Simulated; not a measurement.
**CrMo3: energy against volume**

The task, for CrMo3: follow the energy without spin against volume.

Program: an electronic-structure code. Level of theory: DFT PBEsol, scalar-relativistic, plane waves, PAW. These are calculated values, not measurements.

### Step 1. The system as given

The structure is cubic, space group Pm-3m (No. 221). The conventional cell has a = 3.878 Å, b = 3.878 Å, c = 3.878 Å, α = 90.00°, β = 90.00°, γ = 90.00°. Mo (site symmetry 4/mmm) is surrounded by 8 Mo at 2.74 Å and 4 Cr at 2.74 Å. Around Cr (site symmetry m-3m) lie 12 Mo at 2.74 Å.

As a file:

```cif
data_structure
_symmetry_space_group_name_H-M 'Pm-3m'
_symmetry_Int_Tables_number 221
_cell_length_a 3.8785
_cell_length_b 3.8785
_cell_length_c 3.8785
_cell_angle_alpha 90.000
_cell_angle_beta 90.000
_cell_angle_gamma 90.000
_cell_volume 58.34
loop_
_atom_site_label
_atom_site_type_symbol
_atom_site_symmetry_multiplicity
_atom_site_Wyckoff_symbol
_atom_site_fract_x
_atom_site_fract_y
_atom_site_fract_z
_atom_site_occupancy
Mo1 Mo 3 c 0.00000 0.50000 0.50000 1
Cr1 Cr 1 a 0.00000 0.00000 0.00000 1
```

It is the result of an earlier relaxation at this level (volume 14.59 Å³/atom; gap on the mesh: none (metal)).

This is a hypothetical structure, made by putting the elements on a prototype's sites.

### Step 2. V/V0 = 0.8, start: no spin polarisation

Input file input.yaml:

```yaml
crystal:
  lattice:
    - [3.6004619109, 0.0, 0.0]
    - [0.0, 3.6004619109, 0.0]
    - [0.0, 0.0, 3.6004619109]
  atoms:
    - { symbol: Mo, position: [0.0, 0.5, 0.5] }
    - { symbol: Mo, position: [0.5, 0.0, 0.5] }
    - { symbol: Mo, position: [0.5, 0.5, 0.0] }
    - { symbol: Cr, position: [0.0, 0.0, 0.0] }
basis:
  ecutwfc: 420
kpoints:
  mp_grid: { grid: [12, 12, 12] }
hamiltonian:
  xc: pbesol
scf:
  occupations: { method: gaussian, width: 0.1 }
  lower_state_search: "off"
output:
  forces: true
  stress: true
  eigenvalues: true
```

Command:

```sh
$ dft run input.yaml --threads 2 --pin off --max-ram 4096MiB --backend cpu --events-out ev --progress --plain --runs-dir out
```

Standard output (excerpt; [...] marks lines left out):

```text
Warning: RAYON_NUM_THREADS=2 ignored (pool sized by the plan → 2); use --threads N
[...]
Pseudopotentials: kind: paw
Pseudopotential: Mo, paw, valence charge 14, recommended cutoff 420 eV (normal), Mo.paw
Pseudopotential: Cr, paw, valence charge 14, recommended cutoff 420 eV (normal), Cr.paw
Functional definition: PBEsol
[...]
Crystal: 4 atoms, lattice volume = 46.674 Å³
Basis set: ecut = 420 eV, 925 PW (Γ), exchange–correlation on 50×50×50 points (8 copies of the dense FFT grid, shifted against one another)
Bands: 34, of which v1, the nominal top of the filled ones, is band 28 counted from 1 (27 counted from 0)
Symmetry: 48 space group operations
Space group: Pm-3m (ITA 221), of the structure as read, at distance tolerance 3.6e-5 Å
k-points: 84 of 1728
[...]
SCF iter   1: F=—  HF=-18037.075860 eV  |F-HF|=—  |Δ(HF+E_count)|=         —  Δρ=1.20e-2  dr2=6.43e-2  ethr=1.77e-3  ⟨swp⟩=5.0  Hψ=10179  notcnv=0
[...]
SCF iter   6: F=-18037.074038 eV  HF=-18037.074038 eV  |F-HF|=1.41e-8  |Δ(HF+E_count)|=   1.44e-8  Δρ=7.55e-6  dr2=1.89e-8  ethr=1.79e-10  ⟨swp⟩=6.8  Hψ=10065  notcnv=0
[...]
SCF converged after 6 iterations
Free energy (F): -18037.074038 eV
[...]
E sigma→0 (E₀):  -18037.063077 eV
Entropy (-TS):   -0.021922 eV (-5.480 meV/atom)
Fermi energy:    26.188318 eV
[...]
--- Forces (eV/Å), atoms counted from 1 ---
  atom   1  Mo     0.00000000    -0.00000000     0.00000000
  atom   2  Mo     0.00000000    -0.00000000    -0.00000000
  atom   3  Mo     0.00000000     0.00000000    -0.00000000
  atom   4  Cr    -0.00000000    -0.00000000    -0.00000000
[...]
--- Stress (GPa, compression-positive) ---
       87.751548       0.000000       0.000000
        0.000000      87.751548       0.000000
        0.000000       0.000000      87.751548
  P = ⅓ Tr σ = 87.7515 GPa (877.515 kbar)
--- Band table (eV; the first three rows and the last of 84) ---
[...]
```

Wall time 6.2 s (2 threads of Arm Neoverse N1, shared host); peak memory 0.39 GiB.

Read-out: -4509.2658 eV/atom at zero smearing, pressure 87.75 GPa and no gap on the mesh.

### Step 3. V/V0 = 0.86, start: no spin polarisation

Edit input.yaml of step 2 so:

```diff
@@ -2,5 +2,5 @@
   lattice:
-    - [3.6004619109, 0.0, 0.0]
-    - [0.0, 3.6004619109, 0.0]
-    - [0.0, 0.0, 3.6004619109]
+    - [3.6883124876, 0.0, 0.0]
+    - [0.0, 3.6883124876, 0.0]
+    - [0.0, 0.0, 3.6883124876]
   atoms:
```

Command:

```sh
$ dft run input.yaml --threads 2 --pin off --max-ram 4096MiB --backend cpu --events-out ev --progress --plain --runs-dir out
```

Standard output (excerpt; [...] marks lines left out):

```text
[...]
SCF converged after 6 iterations
Free energy (F): -18038.579191 eV
[...]
E sigma→0 (E₀):  -18038.567116 eV
Entropy (-TS):   -0.024149 eV (-6.037 meV/atom)
Fermi energy:    24.133811 eV
[...]
--- Forces (eV/Å), atoms counted from 1 ---
  atom   1  Mo     0.00000000    -0.00000000    -0.00000000
  atom   2  Mo    -0.00000000    -0.00000000     0.00000000
  atom   3  Mo     0.00000000    -0.00000000     0.00000000
  atom   4  Cr    -0.00000000    -0.00000000    -0.00000000
[...]
--- Stress (GPa, compression-positive) ---
       51.853407      -0.000000      -0.000000
       -0.000000      51.853407       0.000000
       -0.000000       0.000000      51.853407
  P = ⅓ Tr σ = 51.8534 GPa (518.534 kbar)
--- Band table (eV; the first three rows and the last of 84) ---
[...]
```

Run time: 6.4 s. Hardware: 2 threads of Arm Neoverse N1, shared host; peak memory 0.4 GiB.

Result: -4509.6418 eV/atom at zero smearing, pressure 51.85 GPa and no gap on the mesh.

### Step 4. V/V0 = 0.92, start: no spin polarisation

Edit input.yaml of step 3 so:

```diff
@@ -2,5 +2,5 @@
   lattice:
-    - [3.6883124876, 0.0, 0.0]
-    - [0.0, 3.6883124876, 0.0]
-    - [0.0, 0.0, 3.6883124876]
+    - [3.7721663307, 0.0, 0.0]
+    - [0.0, 3.7721663307, 0.0]
+    - [0.0, 0.0, 3.7721663307]
   atoms:
```

Command:

```sh
$ dft run input.yaml --threads 2 --pin off --max-ram 4096MiB --backend cpu --events-out ev --progress --plain --runs-dir out
```

Standard output (excerpt; [...] marks lines left out):

```text
Warning: RAYON_NUM_THREADS=2 ignored (pool sized by the plan → 2); use --threads N
[...]
Pseudopotentials: kind: paw
Pseudopotential: Mo, paw, valence charge 14, recommended cutoff 420 eV (normal), Mo.paw
Pseudopotential: Cr, paw, valence charge 14, recommended cutoff 420 eV (normal), Cr.paw
Functional definition: PBEsol
[...]
Crystal: 4 atoms, lattice volume = 53.675 Å³
Basis set: ecut = 420 eV, 1021 PW (Γ), exchange–correlation on 54×54×54 points (8 copies of the dense FFT grid, shifted against one another)
Bands: 34, of which v1, the nominal top of the filled ones, is band 28 counted from 1 (27 counted from 0)
Symmetry: 48 space group operations
Space group: Pm-3m (ITA 221), of the structure as read, at distance tolerance 3.8e-5 Å
k-points: 84 of 1728
[...]
SCF iter   1: F=—  HF=-18039.408834 eV  |F-HF|=—  |Δ(HF+E_count)|=         —  Δρ=1.03e-2  dr2=6.38e-2  ethr=1.77e-3  ⟨swp⟩=4.8  Hψ=9794  notcnv=0
[...]
SCF iter   6: F=-18039.406722 eV  HF=-18039.406722 eV  |F-HF|=5.85e-9  |Δ(HF+E_count)|=   3.06e-9  Δρ=5.69e-6  dr2=1.16e-8  ethr=1.79e-10  ⟨swp⟩=6.5  Hψ=9801  notcnv=0
[...]
SCF converged after 6 iterations
Free energy (F): -18039.406722 eV
[...]
E sigma→0 (E₀):  -18039.394831 eV
Entropy (-TS):   -0.023782 eV (-5.945 meV/atom)
Fermi energy:    22.341307 eV
[...]
--- Forces (eV/Å), atoms counted from 1 ---
  atom   1  Mo     0.00000000     0.00000000     0.00000000
  atom   2  Mo     0.00000000    -0.00000000     0.00000000
  atom   3  Mo     0.00000000     0.00000000     0.00000000
  atom   4  Cr     0.00000000    -0.00000000    -0.00000000
[...]
--- Stress (GPa, compression-positive) ---
       25.201835       0.000000       0.000000
        0.000000      25.201835       0.000000
        0.000000       0.000000      25.201835
  P = ⅓ Tr σ = 25.2018 GPa (252.018 kbar)
--- Band table (eV; the first three rows and the last of 84) ---
[...]
```

It took 6.5 s on 2 threads of Arm Neoverse N1, shared host; peak memory 0.41 GiB.

Result: -4509.8487 eV/atom at zero smearing, pressure 25.20 GPa and no gap on the mesh.

### Step 5. V/V0 = 0.96, start: no spin polarisation

Edit input.yaml of step 4 so:

```diff
@@ -2,5 +2,5 @@
   lattice:
-    - [3.7721663307, 0.0, 0.0]
-    - [0.0, 3.7721663307, 0.0]
-    - [0.0, 0.0, 3.7721663307]
+    - [3.8260617027, 0.0, 0.0]
+    - [0.0, 3.8260617027, 0.0]
+    - [0.0, 0.0, 3.8260617027]
   atoms:
```

Command:

```sh
$ dft run input.yaml --threads 2 --pin off --max-ram 4096MiB --backend cpu --events-out ev --progress --plain --runs-dir out
```

Standard output (excerpt; [...] marks lines left out):

```text
Warning: RAYON_NUM_THREADS=2 ignored (pool sized by the plan → 2); use --threads N
[...]
Pseudopotentials: kind: paw
Pseudopotential: Mo, paw, valence charge 14, recommended cutoff 420 eV (normal), Mo.paw
Pseudopotential: Cr, paw, valence charge 14, recommended cutoff 420 eV (normal), Cr.paw
Functional definition: PBEsol
[...]
Crystal: 4 atoms, lattice volume = 56.009 Å³
Basis set: ecut = 420 eV, 1045 PW (Γ), exchange–correlation on 54×54×54 points (8 copies of the dense FFT grid, shifted against one another)
Bands: 34, of which v1, the nominal top of the filled ones, is band 28 counted from 1 (27 counted from 0)
Symmetry: 48 space group operations
Space group: Pm-3m (ITA 221), of the structure as read, at distance tolerance 3.8e-5 Å
k-points: 84 of 1728
[...]
SCF iter   1: F=—  HF=-18039.671567 eV  |F-HF|=—  |Δ(HF+E_count)|=         —  Δρ=1.01e-2  dr2=6.77e-2  ethr=1.77e-3  ⟨swp⟩=4.8  Hψ=9672  notcnv=0
[...]
SCF iter   6: F=-18039.669419 eV  HF=-18039.669419 eV  |F-HF|=1.10e-8  |Δ(HF+E_count)|=   4.03e-9  Δρ=6.32e-6  dr2=1.77e-8  ethr=1.79e-10  ⟨swp⟩=6.5  Hψ=9719  notcnv=0
[...]
SCF converged after 6 iterations
Free energy (F): -18039.669419 eV
[...]
E sigma→0 (E₀):  -18039.657442 eV
Entropy (-TS):   -0.023955 eV (-5.989 meV/atom)
Fermi energy:    21.270949 eV
[...]
--- Forces (eV/Å), atoms counted from 1 ---
  atom   1  Mo     0.00000000     0.00000000    -0.00000000
  atom   2  Mo     0.00000000    -0.00000000    -0.00000000
  atom   3  Mo     0.00000000    -0.00000000    -0.00000000
  atom   4  Cr     0.00000000    -0.00000000    -0.00000000
[...]
--- Stress (GPa, compression-positive) ---
       11.325810      -0.000000       0.000000
       -0.000000      11.325810       0.000000
       -0.000000       0.000000      11.325810
  P = ⅓ Tr σ = 11.3258 GPa (113.258 kbar)
--- Band table (eV; the first three rows and the last of 84) ---
[...]
```

Wall time 6.8 s (2 threads of Arm Neoverse N1, shared host); peak memory 0.41 GiB.

Result: -4509.9144 eV/atom at zero smearing, pressure 11.33 GPa and no gap on the mesh.

### Step 6. V/V0 = 1, start: no spin polarisation

Edit input.yaml of step 5 so:

```diff
@@ -2,5 +2,5 @@
   lattice:
-    - [3.8260617027, 0.0, 0.0]
-    - [0.0, 3.8260617027, 0.0]
-    - [0.0, 0.0, 3.8260617027]
+    - [3.8784800205, 0.0, 0.0]
+    - [0.0, 3.8784800205, 0.0]
+    - [0.0, 0.0, 3.8784800205]
   atoms:
```

Command:

```sh
$ dft run input.yaml --threads 2 --pin off --max-ram 4096MiB --backend cpu --events-out ev --progress --plain --runs-dir out
```

Standard output (excerpt; [...] marks lines left out):

```text
Warning: RAYON_NUM_THREADS=2 ignored (pool sized by the plan → 2); use --threads N
[...]
Pseudopotentials: kind: paw
Pseudopotential: Mo, paw, valence charge 14, recommended cutoff 420 eV (normal), Mo.paw
Pseudopotential: Cr, paw, valence charge 14, recommended cutoff 420 eV (normal), Cr.paw
Functional definition: PBEsol
[...]
Crystal: 4 atoms, lattice volume = 58.342 Å³
Basis set: ecut = 420 eV, 1189 PW (Γ), exchange–correlation on 54×54×54 points (8 copies of the dense FFT grid, shifted against one another)
Bands: 34, of which v1, the nominal top of the filled ones, is band 28 counted from 1 (27 counted from 0)
Symmetry: 48 space group operations
Space group: Pm-3m (ITA 221), of the structure as read, at distance tolerance 3.9e-5 Å
k-points: 84 of 1728
[...]
SCF iter   1: F=—  HF=-18039.751046 eV  |F-HF|=—  |Δ(HF+E_count)|=         —  Δρ=1.02e-2  dr2=7.54e-2  ethr=1.77e-3  ⟨swp⟩=4.7  Hψ=9481  notcnv=0
[...]
SCF iter   6: F=-18039.748890 eV  HF=-18039.748890 eV  |F-HF|=1.78e-8  |Δ(HF+E_count)|=   4.08e-9  Δρ=6.95e-6  dr2=2.59e-8  ethr=1.79e-10  ⟨swp⟩=6.4  Hψ=9823  notcnv=0
[...]
SCF converged after 6 iterations
Free energy (F): -18039.748890 eV
[...]
E sigma→0 (E₀):  -18039.736226 eV
Entropy (-TS):   -0.025328 eV (-6.332 meV/atom)
Fermi energy:    20.284748 eV
[...]
--- Forces (eV/Å), atoms counted from 1 ---
  atom   1  Mo     0.00000000     0.00000000    -0.00000000
  atom   2  Mo    -0.00000000    -0.00000000    -0.00000000
  atom   3  Mo     0.00000000     0.00000000     0.00000000
  atom   4  Cr     0.00000000    -0.00000000    -0.00000000
[...]
--- Stress (GPa, compression-positive) ---
       -0.025750       0.000000       0.000000
        0.000000      -0.025750      -0.000000
        0.000000       0.000000      -0.025750
  P = ⅓ Tr σ = -0.0257 GPa (-0.257 kbar)
--- Band table (eV; the first three rows and the last of 84) ---
[...]
```

Wall time 6.9 s (2 threads of Arm Neoverse N1, shared host); peak memory 0.42 GiB.

Read-out: -4509.9341 eV/atom at zero smearing, pressure -0.03 GPa and no gap on the mesh.

### Step 7. V/V0 = 1.04, start: no spin polarisation

Edit input.yaml of step 6 so:

```diff
@@ -2,5 +2,5 @@
   lattice:
-    - [3.8784800205, 0.0, 0.0]
-    - [0.0, 3.8784800205, 0.0]
-    - [0.0, 0.0, 3.8784800205]
+    - [3.9295185053, 0.0, 0.0]
+    - [0.0, 3.9295185053, 0.0]
+    - [0.0, 0.0, 3.9295185053]
   atoms:
```

Command:

```sh
$ dft run input.yaml --threads 2 --pin off --max-ram 4096MiB --backend cpu --events-out ev --progress --plain --runs-dir out
```

Standard output (excerpt; [...] marks lines left out):

```text
[...]
SCF converged after 6 iterations
Free energy (F): -18039.678844 eV
[...]
E sigma→0 (E₀):  -18039.665001 eV
Entropy (-TS):   -0.027688 eV (-6.922 meV/atom)
Fermi energy:    19.370769 eV
[...]
--- Forces (eV/Å), atoms counted from 1 ---
  atom   1  Mo     0.00000000    -0.00000000    -0.00000000
  atom   2  Mo     0.00000000    -0.00000000    -0.00000000
  atom   3  Mo     0.00000000    -0.00000000     0.00000000
  atom   4  Cr     0.00000000    -0.00000000     0.00000000
[...]
--- Stress (GPa, compression-positive) ---
       -9.272728      -0.000000       0.000000
       -0.000000      -9.272728       0.000000
        0.000000       0.000000      -9.272728
  P = ⅓ Tr σ = -9.2727 GPa (-92.727 kbar)
--- Band table (eV; the first three rows and the last of 84) ---
[...]
```

Wall time 7.4 s (2 threads of Arm Neoverse N1, shared host); peak memory 0.42 GiB.

This run gives -4509.9163 eV/atom at zero smearing, pressure -9.27 GPa and no gap on the mesh.

### Step 8. V/V0 = 1.1, start: no spin polarisation

Edit input.yaml of step 7 so:

```diff
@@ -2,5 +2,5 @@
   lattice:
-    - [3.9295185053, 0.0, 0.0]
-    - [0.0, 3.9295185053, 0.0]
-    - [0.0, 0.0, 3.9295185053]
+    - [4.0036778034, 0.0, 0.0]
+    - [0.0, 4.0036778034, 0.0]
+    - [0.0, 0.0, 4.0036778034]
   atoms:
```

Command:

```sh
$ dft run input.yaml --threads 2 --pin off --max-ram 4096MiB --backend cpu --events-out ev --progress --plain --runs-dir out
```

Standard output (excerpt; [...] marks lines left out):

```text
[...]
SCF converged after 6 iterations
Free energy (F): -18039.352961 eV
[...]
E sigma→0 (E₀):  -18039.337016 eV
Entropy (-TS):   -0.031889 eV (-7.972 meV/atom)
Fermi energy:    18.117528 eV
[...]
--- Forces (eV/Å), atoms counted from 1 ---
  atom   1  Mo     0.00000000     0.00000000    -0.00000000
  atom   2  Mo     0.00000000    -0.00000000    -0.00000000
  atom   3  Mo     0.00000000     0.00000000    -0.00000000
  atom   4  Cr     0.00000000     0.00000000     0.00000000
[...]
--- Stress (GPa, compression-positive) ---
      -20.001032       0.000000       0.000000
       -0.000000     -20.001032      -0.000000
        0.000000       0.000000     -20.001032
  P = ⅓ Tr σ = -20.0010 GPa (-200.010 kbar)
--- Band table (eV; the first three rows and the last of 84) ---
[...]
```

It took 7.8 s on 2 threads of Arm Neoverse N1, shared host; peak memory 0.42 GiB.

Read-out: -4509.8343 eV/atom at zero smearing, pressure -20.00 GPa and no gap on the mesh.

### Step 9. V/V0 = 1.18, start: no spin polarisation

Edit input.yaml of step 8 so:

```diff
@@ -2,5 +2,5 @@
   lattice:
-    - [4.0036778034, 0.0, 0.0]
-    - [0.0, 4.0036778034, 0.0]
-    - [0.0, 0.0, 4.0036778034]
+    - [4.0984744089, 0.0, 0.0]
+    - [0.0, 4.0984744089, 0.0]
+    - [0.0, 0.0, 4.0984744089]
   atoms:
@@ -23 +23,5 @@
   eigenvalues: true
+  write_density: true
+  write_potential: true
+  elf: true
+  volumetric_format: npy
```

Command:

```sh
$ dft run input.yaml --threads 2 --pin off --max-ram 4096MiB --backend cpu --events-out ev --progress --plain --runs-dir out
```

Standard output (excerpt; [...] marks lines left out):

```text
Warning: RAYON_NUM_THREADS=2 ignored (pool sized by the plan → 2); use --threads N
[...]
Pseudopotentials: kind: paw
Pseudopotential: Mo, paw, valence charge 14, recommended cutoff 420 eV (normal), Mo.paw
Pseudopotential: Cr, paw, valence charge 14, recommended cutoff 420 eV (normal), Cr.paw
Functional definition: PBEsol
[...]
Crystal: 4 atoms, lattice volume = 68.844 Å³
Basis set: ecut = 420 eV, 1357 PW (Γ), exchange–correlation on 60×60×60 points (8 copies of the dense FFT grid, shifted against one another)
Bands: 34, of which v1, the nominal top of the filled ones, is band 28 counted from 1 (27 counted from 0)
Symmetry: 48 space group operations
Space group: Pm-3m (ITA 221), of the structure as read, at distance tolerance 4.1e-5 Å
k-points: 84 of 1728
[...]
SCF iter   1: F=—  HF=-18038.619020 eV  |F-HF|=—  |Δ(HF+E_count)|=         —  Δρ=1.27e-2  dr2=1.49e-1  ethr=1.77e-3  ⟨swp⟩=4.4  Hψ=9333  notcnv=0
[...]
SCF iter   7: F=-18038.615339 eV  HF=-18038.615339 eV  |F-HF|=4.37e-9  |Δ(HF+E_count)|=   1.11e-8  Δρ=2.51e-6  dr2=6.38e-9  ethr=1.79e-10  ⟨swp⟩=6.2  Hψ=13725  notcnv=0
[...]
SCF converged after 7 iterations
Free energy (F): -18038.615339 eV
[...]
E sigma→0 (E₀):  -18038.596923 eV
Entropy (-TS):   -0.036831 eV (-9.208 meV/atom)
Fermi energy:    16.636505 eV
[...]
--- Forces (eV/Å), atoms counted from 1 ---
  atom   1  Mo     0.00000000    -0.00000000    -0.00000000
  atom   2  Mo     0.00000000    -0.00000000    -0.00000000
  atom   3  Mo     0.00000000     0.00000000    -0.00000000
  atom   4  Cr    -0.00000000     0.00000000     0.00000000
[...]
--- Stress (GPa, compression-positive) ---
      -29.934469       0.000000      -0.000000
        0.000000     -29.934469       0.000000
       -0.000000       0.000000     -29.934469
  P = ⅓ Tr σ = -29.9345 GPa (-299.345 kbar)
--- Band table (eV; the first three rows and the last of 84) ---
[...]
```

It took 14 s on 2 threads of Arm Neoverse N1, shared host; peak memory 0.44 GiB.

Density in a lattice plane of the grid's cell (edges 4.10 and 4.10 Å, at 0.000 of the third edge), which holds Mo and Cr.

Ten even steps from ' ' (0.15 e/Å³) to '@' (22.66 e/Å³):
```
%%**==::                                  ::==**
==--::..                                  ..::--
....                                          ..
                                                
                                                
                                                
                    ..........                  
                  ....::::::....                
                  ..::::::::::..                
                ..::::::::::::::..              
                  ..::::::::::..                
                  ....::::::....                
                    ..........                  
                                                
                                                
                                                
....                                          ..
==--::..                                  ..::--
%%**==::                                  ::==**
@@%%++::..                              ..::++%%
```
Columns run along the first of these edges and rows up along the second, over one cell in 24 and 20 even steps from the bottom left corner. Atoms in the plane (fractional): Mo at (0.50, 0.50), Cr at (0.00, 0.00).

ELF in the same plane.

Ten even steps from ' ' (0.10) to '@' (0.95):
```
@@@@%%**--      ::--------------::      --**%%@@
%%%%##==::    ..::----::::::----::..    ::==##%%
++==--::..  ..::::::::......::::::::..  ..::--==
....      ..::::::....      ....::::::..      ..
        ..::::......................::::..      
  ....::::::......::----==----::......::::::....
::::::::::......--++**********++--......::::::::
------::......::++**####**####**++::......::----
------::..  ..--**##**++==++**##**--..  ..::----
------::..  ..--**##**==::==**##**--..  ..::----
------::..  ..--**##**++==++**##**--..  ..::----
------::......::++**####**####**++::......::----
::::::::::......--++**********++--......::::::::
  ....::::::......::----==----::......::::::....
        ..::::......................::::..      
....      ..::::::....      ....::::::..      ..
++==--::..  ..::::::::......::::::::..  ..::--==
%%%%##==::    ..::----::::::----::..    ::==##%%
@@@@%%**--      ::--------------::      --**%%@@
@@@@@@##--      ..::----------::..      --##@@@@
```
Columns run along the first of these edges and rows up along the second, over one cell in 24 and 20 even steps from the bottom left corner. Atoms in the plane (fractional): Mo at (0.50, 0.50), Cr at (0.00, 0.00).

Both are smooth fields of the valence electrons: close to the nuclei they are not physical.

Outside the cores ELF peaks at 0.50 between the atoms, 1.7 Å from Cr.

This run gives -4509.6492 eV/atom at zero smearing, pressure -29.93 GPa and no gap on the mesh.

### Step 10. What the volume changes

The cell is scaled evenly at fixed fractional positions; V0 is the volume of the base cell. Start: no spin polarisation.

```csv
V/V0,energy above the lowest (meV/atom),pressure (GPa)
0.80,668,87.8
0.86,292,51.9
0.92,85.3,25.2
0.96,19.7,11.3
1.00,0.00,0.0
1.04,17.8,-9.3
1.10,99.8,-20.0
1.18,285,-29.9
```

### Step 11. What came out

| quantity | value |
| --- | --- |
| lowest point, start “no spin polarisation” | V/V0 = 1.00 |

**Reading.** For the start “no spin polarisation” the lowest point lies at V/V0 = 1.00. The pressure passes through zero near V/V0 = 1.000, about 14.58 Å³/atom. 
